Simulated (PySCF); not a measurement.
# CH7BGeO2: runs on many settings, part 2 of 2

PySCF 2.14.0. Atoms count from 0. Earlier steps stand in the parts before.

## (6) Indirect couplings: PBE0/aug-pcSseg-1

Job settings and geometry (Å):

```
{"job": {"kind": "j", "xc": "PBE0", "basis": "aug-pcSseg-1", "grid": 1, "scf": {"guess": "huckel"}}, "charge": 0, "multiplicity": 1}
C     -1.879567     0.412038    -0.520156
Ge    -0.486238    -0.440006     0.582851
B      1.423931    -0.052440    -0.013168
O      1.553376     0.264948    -1.311311
O      2.539165    -0.085553     0.751571
H     -2.877543     0.125676    -0.201723
H     -1.801540     1.495057    -0.467381
H     -1.753693     0.120494    -1.559680
H     -0.763072    -0.063562     2.026544
H     -0.828038    -1.911200     0.628216
H      2.446006     0.444503    -1.615558
H      2.428413    -0.310640     1.673770
```

Level: PBE0/aug-pcSseg-1 indirect spin-spin coupling, non-relativistic, gas phase.

Standard output:

```text
final grid: 45440 points
cycle   1  E = -2292.8515542848  dE = -4.544e-01  |g| = 2.257e+00  |ddm| = 5.726e+00
cycle   2  E = -2291.4173854616  dE =  1.434e+00  |g| = 2.846e+00  |ddm| = 8.967e+00
cycle   3  E = -2293.9275644643  dE = -2.510e+00  |g| = 4.586e-01  |ddm| = 8.143e+00
cycle   4  E = -2293.9758266215  dE = -4.826e-02  |g| = 2.854e-01  |ddm| = 1.399e+00
cycle   5  E = -2293.9892932183  dE = -1.347e-02  |g| = 7.930e-02  |ddm| = 4.797e-01
cycle   6  E = -2293.9902008210  dE = -9.076e-04  |g| = 3.267e-02  |ddm| = 1.230e-01
cycle   7  E = -2293.9903804782  dE = -1.797e-04  |g| = 5.944e-03  |ddm| = 4.599e-02
cycle   8  E = -2293.9903860015  dE = -5.523e-06  |g| = 1.516e-03  |ddm| = 1.111e-02
cycle   9  E = -2293.9903862920  dE = -2.905e-07  |g| = 5.490e-04  |ddm| = 2.799e-03
cycle  10  E = -2293.9903863601  dE = -6.807e-08  |g| = 1.102e-04  |ddm| = 8.750e-04
cycle  11  E = -2293.9903863619  dE = -1.834e-09  |g| = 4.462e-05  |ddm| = 2.163e-04
cycle  12  E = -2293.9903863623  dE = -4.170e-10  |g| = 1.053e-05  |ddm| = 8.716e-05
converged SCF energy = -2293.9903863623

Indirect spin-spin couplings (Hz)
  i      j    bonds     total        FC       PSO       DSO        SD
  0 C    2 B    2      2.184     2.343    -0.048    -0.082    -0.029
  0 C    3 O    3      0.593     0.565     0.035    -0.007         -
  0 C    4 O    3     -0.355    -0.412     0.000     0.057         -
  0 C    5 H    1    140.817   138.309     1.587     0.922         -
  0 C    6 H    1    139.701   137.113     1.647     0.941         -
  0 C    7 H    1    139.700   137.140     1.610     0.949         -
  0 C    8 H    2      0.687     1.104     0.127    -0.544         -
  0 C    9 H    2     -0.034     0.367     0.116    -0.517         -
  0 C   10 H    4     -0.399    -0.332     0.311    -0.379         -
  0 C   11 H    4     -0.229     0.072     0.157    -0.458         -
  2 B    3 O    1    -12.815   -17.941     5.489    -0.186    -0.177
  2 B    4 O    1    -16.895   -22.277     5.594    -0.181    -0.032
  2 B    5 H    3      5.212     5.624     0.245    -0.677     0.020
  2 B    6 H    3     -0.142     0.007    -0.078    -0.061    -0.011
  2 B    7 H    3     -0.119     0.068    -0.116    -0.052    -0.019
  2 B    8 H    2      6.368     7.015    -0.046    -0.644     0.042
  2 B    9 H    2      4.271     4.884    -0.023    -0.649     0.059
  2 B   10 H    2     -2.081    -0.922    -0.225    -0.820    -0.115
  2 B   11 H    2      4.106     5.185    -0.293    -0.738    -0.048
  3 O    5 H    4      0.356     0.288    -0.098     0.165         -
  3 O    8 H    3     -6.385    -6.647    -0.119     0.382         -
  3 O    9 H    3     -1.147    -1.310    -0.066     0.229         -
  3 O   10 H    1    -87.344   -75.800   -11.135    -0.408         -
  3 O   11 H    3     -2.158    -2.532    -0.057     0.430         -
  4 O    7 H    4      0.155     0.067    -0.076     0.164         -
  4 O    8 H    3      0.355     0.273     0.005     0.076         -
  4 O    9 H    3     -0.440    -0.580    -0.053     0.193         -
  4 O   10 H    3     -1.725    -2.274     0.600    -0.052         -
  4 O   11 H    1    -97.497   -86.003   -11.104    -0.390         -
  5 H    6 H    2    -12.542   -13.321     2.799    -2.020         -
  5 H    7 H    2    -12.599   -13.379     2.787    -2.007         -
  5 H    8 H    3      0.440     0.787     0.253    -0.599         -
  5 H    9 H    3      1.492     1.659     0.143    -0.310         -
  5 H   10 H    5     -0.527    -0.090     1.339    -1.775         -
  5 H   11 H    5     -0.684     0.116     0.704    -1.503         -
  6 H    7 H    2    -13.138   -13.951     2.689    -1.877         -
  6 H    8 H    3      0.817     1.312     0.323    -0.818         -
  6 H    9 H    3      7.127     9.337     1.598    -3.808         -
  6 H   11 H    5     -0.536     0.006     0.547    -1.089         -
  7 H    8 H    3      6.763     9.039     1.595    -3.872         -
  7 H    9 H    3      0.519     1.085     0.381    -0.948         -
  7 H   11 H    5     -0.689     0.014     0.837    -1.540         -
  8 H    9 H    2    -10.477    -8.520     0.721    -2.678         -
  8 H   10 H    4      1.673     2.824     1.410    -2.561         -
  8 H   11 H    4      0.347    -0.059    -0.792     1.198         -
  9 H   10 H    4     -0.540     0.307     1.370    -2.217         -
  9 H   11 H    4     -0.711    -0.108     0.092    -0.695         -
 10 H   11 H    4     -0.601    -0.251     2.688    -3.038         -
```

Wall time 45 s (1 thread of Arm Neoverse N1, shared host); peak memory 1 GiB.

The basis is not made for couplings: without tight functions at the nuclei these values are rough.

Couplings of 1 Hz or more, nine at most for each number of bonds, with means over like pairs (isotopes 11B, 13C, 1H, 17O):

| pair | bonds | J (Hz) | Fermi contact (Hz) |
| --- | --- | --- | --- |
| C0–H5 | 1 | 140.1 | 137.5 |
| O3–H10 | 1 | -92.4 | -80.9 |
| B2–O3 | 1 | -14.9 | -20.1 |
| H5–H6 | 2 | -12.8 | -13.6 |
| H8–H9 | 2 | -10.5 | -8.5 |
| B2–H8 | 2 | 5.3 | 5.9 |
| C0–B2 | 2 | 2.2 | 2.3 |
| B2–H10 | 2 | 1.0 | 2.1 |
| H5–H8 | 3 | 2.9 | 3.9 |
| O3–H11 | 3 | -1.9 | -2.4 |
| O3–H8 | 3 | -1.9 | -2.1 |
| B2–H5 | 3 | 1.7 | 1.9 |

The spin-dipole term was solved for some atoms only; pairs without it lack that part.

The response was solved for the nuclei of B, C, H alone, so couplings that need other nuclei can be missing.

Quadrupole couplings from the field gradients of the same density:

| atom | isotope | eQq/h (MHz) | η |
| --- | --- | --- | --- |
| Ge1 | 73Ge | 28.6 | 0.11 |
| O3 | 17O | -8.112 | 0.00 |
| O4 | 17O | -7.840 | 0.14 |
| B2 | 11B | 3.171 | 0.19 |

Shifts (PBE0/pcSseg-1, unscaled) and these couplings together give the proton spectrum at 300 MHz below. Couplings to quadrupolar nuclei are left out.

¹H NMR δ 4.78 (br s, 2H), 3.33 (q, J = 2.9 Hz, 2H), 0.26 (t, J = 2.9 Hz, 3H). The letters are first-order; like nuclei with unlike couplings give more lines.

## (7) Run by run: electronic excitations

Excitations and ground-state properties, with basis size and wall time:

| run | lowest singlet (eV) | brightest (eV) | f | gap (eV) | α (Å³) | μ (D) | functions | time |
| --- | --- | --- | --- | --- | --- | --- | --- | --- |
| PBE0/def2-SVPD | 6.74 | 7.03 | 0.066 | 8.07 | 9.97 | 1.37 | 180 | 41 s |
| CAM-B3LYP/ANO-RCC-VDZP | 7.13 | 10.25 | 0.310 | 10.28 | 8.83 | 1.44 | 118 | 47 s |

## (8) Summary of results

This closing draws on all 2 parts.

```
                                                               quantity                        value
                                 ¹³C shifts against TMS (PBE0/pcSseg-1)                     -9.4 ppm
 ¹H shifts against TMS (PBE0/pcSseg-1, means over atoms taken as alike)         4.78, 3.33, 0.26 ppm
                              ⁷³Ge shifts against GeMe4 (PBE0/pcSseg-1)                     -291 ppm
                            ¹¹B shifts against BF3·OEt2 (PBE0/pcSseg-1)                     30.3 ppm
¹⁷O shifts against H2O (PBE0/pcSseg-1, means over atoms taken as alike)                    152.0 ppm
                                  surface potential, least and greatest           -1.14 V and 2.42 V
                                        lowest singlet (PBE0/def2-SVPD)  6.74 eV (184 nm), f = 0.025
                               brightest single state of those computed  state 2, 7.03 eV, f = 0.066
                                                         lowest triplet                      5.66 eV
                      largest coupling of the table (PBE0/aug-pcSseg-1)      ¹J(C,H) C0–H5, 140.1 Hz
                                            range of the lowest singlet              6.74 to 7.13 eV
```

Single values in the summary come from the first run of each kind that ended normally (PBE0/pcSseg-1; PBE0/def2-SVPD; PBE0/aug-pcSseg-1), which need not be the best level. At PBE0/pcSseg-1: The largest span, 241 ppm, is at Ge1, where the paramagnetic term is -1137 ppm. The lowest singlet, at 6.74 eV, is HOMO→LUMO 0.96 and is weak; of the 6 states computed, the strongest absorption comes from state 2 at 7.03 eV (the last state computed is bright too, and its partners may lie past the list). The lowest triplet lies 1.08 eV below the lowest singlet (triplets in Tamm-Dancoff, singlets in full TDDFT). In the run at PBE0/aug-pcSseg-1, the largest coupling of the table is C0–H5 (mean over like pairs), 140.1 Hz, of which the Fermi-contact term gives 137.5 Hz. Couplings across rotatable bonds belong to this one conformer; where others are populated, the observed values are averages. The lowest singlet runs from 6.74 eV (PBE0/def2-SVPD) to 7.13 eV (CAM-B3LYP/ANO-RCC-VDZP), while the orbital gap spans 8.07 to 10.28 eV. The lowest state need not be the same one in every run. The runs solved for a few states only, so the brightest column depends on that window. Spin-orbit coupling is left out, which matters for shieldings and couplings at and beside the heavy atoms. Couplings from bases without tight functions are rough.
